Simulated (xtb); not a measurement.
# C2H8BBrO (SMILES C[O+](C)[BH2-]Br), run twice

Wanted: a single-point energy of C2H8BBrO, GFN2-xTB.

The calculation is run with xtb 6.7.1.

**1. The molecule**

C2H8BBrO: 13 atoms, total charge 0, spin state singlet. SMILES: `C[O+](C)[BH2-]Br`. Geometry: relaxed at GFN2-xTB. This is one conformer, not always the lowest.

Bond lengths: C1–O2 1.423 Å, O2–C3 1.417 Å, O2–B4 1.653 Å, B4–Br5 1.954 Å, C1–H6 1.090 Å, C1–H7 1.092 Å, C1–H8 1.095 Å, C3–H9 1.095 Å, C3–H10 1.088 Å, C3–H11 1.092 Å, B4–H12 1.189 Å, B4–H13 1.184 Å. Some angles: C1–O2–C3 111.8°, C1–O2–B4 113.5°, C3–O2–B4 112.7°, O2–B4–Br5 103.8°, O2–C1–H6 107.9°, O2–C1–H7 109.1°, O2–C1–H8 111.2°, O2–C3–H9 111.3°, O2–C3–H10 107.8°, O2–C3–H11 109.2°.

**2. Try one**

coord

```
$coord
     -2.101772293070     -0.765509155825     -1.313113992219  c
      0.382839615588      0.045088865334     -0.683570631061  o
      1.862268404035     -1.955979922555      0.304756132118  c
      0.444010050242      2.593006599166      1.121892605668  b
     -0.876436079340      5.254062236081     -1.069868445457  br
     -3.106974310542      0.842572187187     -2.116228697923  h
     -1.986347821378     -2.268502829046     -2.722547325010  h
     -3.112643488916     -1.448286101913      0.357252723861  h
      1.105546474690     -2.631122375100      2.107479265966  h
      3.769096550089     -1.243326406436      0.597418017039  h
      1.904636063749     -3.506689180423     -1.056753746152  h
     -0.893292436372      2.181537632790      2.879054442651  h
      2.609069271226      2.903110656218      1.594248547779  h
$end
```

Run with:

```
$ xtb coord --gfn 2 --chrg 0 -u 0 --iterations 3 > run.log
```

The program printed:

```text
* xtb version 6.7.1
   ID    Z sym.   atoms
    1    6 c      1, 3
    2    8 o      2
    3    5 b      4
    4   35 br     5
    5    1 h      6-13

           -------------------------------------------------
          |                Calculation Setup                |
           -------------------------------------------------

          program call               : xtb coord --gfn 2 --chrg 0 -u 0 --iterations 3
          coordinate file            : coord
          omp threads                :                     1

           -------------------------------------------------
          |                 G F N 2 - x T B                 |
           -------------------------------------------------

[... 2 lines left out ...]
        zeta-weighting                 0.500000
[... 34 lines left out ...]
          :  -> SCF convergence          0.1000000E-05 Eh   :
          :  -> wf. convergence          0.1000000E-03 e    :
[... 10 lines left out ...]
   *** convergence criteria cannot be satisfied within 3 iterations ***
[... 16 lines left out ...]
 SCC (total)                   0 d,  0 h,  0 min,  0.008 sec
 SCC setup                      ...        0 min,  0.000 sec (  2.028%)
 Dispersion                     ...        0 min,  0.000 sec (  0.862%)
 classical contributions        ...        0 min,  0.000 sec (  0.315%)
 integral evaluation            ...        0 min,  0.002 sec ( 22.189%)
 iterations                     ...        0 min,  0.002 sec ( 23.974%)
 molecular gradient             ...        0 min,  0.004 sec ( 45.974%)
 printout                       ...        0 min,  0.000 sec (  4.446%)

########################################################################
[ERROR] Program stopped due to fatal error
-3- Single point calculation terminated
-2- xtb_calculator_singlepoint: Electronic structure method terminated
-1- scf: Self consistent charge iterator did not converge
########################################################################
```

Standard error:

```text
ERROR STOP
Error termination. Backtrace:
abnormal termination of xtb
```

Wall time 0.12 s (1 thread of Intel Xeon at 2.70GHz, shared host).

**3. What went wrong**

The run stopped without converging.

The log says `1- scf: Self consistent charge iterator did not converge`. In place of `xtb coord --gfn 2 --chrg 0 -u 0 --iterations 3 > run.log` the sound input has `xtb struc.tmol --iterations 20 --scc > struc.out 2> xtb.err`. These settings are changed for another try.

**4. The mended input**

struc.tmol

```
$coord
     -2.101772293070     -0.765509155825     -1.313113992219  c
      0.382839615588      0.045088865334     -0.683570631061  o
      1.862268404035     -1.955979922555      0.304756132118  c
      0.444010050242      2.593006599166      1.121892605668  b
     -0.876436079340      5.254062236081     -1.069868445457  br
     -3.106974310542      0.842572187187     -2.116228697923  h
     -1.986347821378     -2.268502829046     -2.722547325010  h
     -3.112643488916     -1.448286101913      0.357252723861  h
      1.105546474690     -2.631122375100      2.107479265966  h
      3.769096550089     -1.243326406436      0.597418017039  h
      1.904636063749     -3.506689180423     -1.056753746152  h
     -0.893292436372      2.181537632790      2.879054442651  h
      2.609069271226      2.903110656218      1.594248547779  h
$end
```

Run with:

```
$ xtb struc.tmol --iterations 20 --scc > struc.out 2> xtb.err
```

The program printed:

```text
* xtb version 6.7.1
[...]
          :  # basis functions                  34          :
[...]
          :  # electrons                        32          :
[...]
          :  Hamiltonian                  GFN2-xTB          :
[...]
          :  net charge                          0          :
          :  unpaired electrons                  0          :
[...]
   *** convergence criteria satisfied after 14 iterations ***
[...]
         ::                     SUMMARY                     ::
         :::::::::::::::::::::::::::::::::::::::::::::::::::::
         :: total energy             -17.781251857917 Eh    ::
         :: gradient norm              0.000721426076 Eh/a0 ::
         :: HOMO-LUMO gap              7.593356212539 eV    ::
         ::.................................................::
         :: SCC energy               -17.920948764288 Eh    ::
         :: -> isotropic ES            0.052578814155 Eh    ::
         :: -> anisotropic ES         -0.001959622338 Eh    ::
         :: -> anisotropic XC         -0.015392210654 Eh    ::
         :: -> dispersion             -0.008100102338 Eh    ::
         :: repulsion energy           0.139696906371 Eh    ::
         :: add. restraining           0.000000000000 Eh    ::
         :: total charge              -0.000000000000 e     ::
         :::::::::::::::::::::::::::::::::::::::::::::::::::::
[...]
        16        2.0000           -0.3699292             -10.0663 (HOMO)
        17                         -0.0908785              -2.4729 (LUMO)
[...]
     #   Z          covCN         q      C6AA      α(0)
     1   6 c        3.655     0.017    20.590     6.515
     2   8 o        2.412    -0.142    16.416     5.472
     3   6 c        3.655     0.018    20.571     6.511
     4   5 b        3.416     0.331    16.477     6.764
     5  35 br       0.861    -0.348   194.709    22.498
     6   1 h        0.925     0.108     1.715     2.048
     7   1 h        0.924     0.059     2.210     2.325
     8   1 h        0.924     0.056     2.241     2.341
     9   1 h        0.924     0.057     2.230     2.335
    10   1 h        0.925     0.084     1.935     2.176
    11   1 h        0.924     0.065     2.146     2.291
    12   1 h        0.932    -0.158     8.094     4.449
    13   1 h        0.934    -0.147     7.512     4.285
[...]
molecular dipole:
                 x           y           z       tot (Debye)
 q only:        0.030      -2.404      -0.130
   full:        0.506      -3.447       0.538       8.961
molecular quadrupole (traceless):
[...]
          | TOTAL ENERGY              -17.781251857917 Eh   |
          | GRADIENT NORM               0.000721426076 Eh/α |
          | HOMO-LUMO GAP               7.593356212539 eV   |
           -------------------------------------------------
[...]
```

Standard error:

```text
normal termination of xtb
```

Wall time 0.068 s (1 thread of Intel Xeon at 2.70GHz, shared host).

**5. Summary of results**

At GFN2-xTB:

```
                      quantity          value
                  total energy   -17.78125 Eh
                 dipole moment         8.96 D
                   HOMO energy      -10.07 eV
                   LUMO energy       -2.47 eV
                 HOMO–LUMO gap        7.59 eV
             dispersion energy  -21.27 kJ/mol
mean polarisability (D4 model)     70.0 bohr³
```
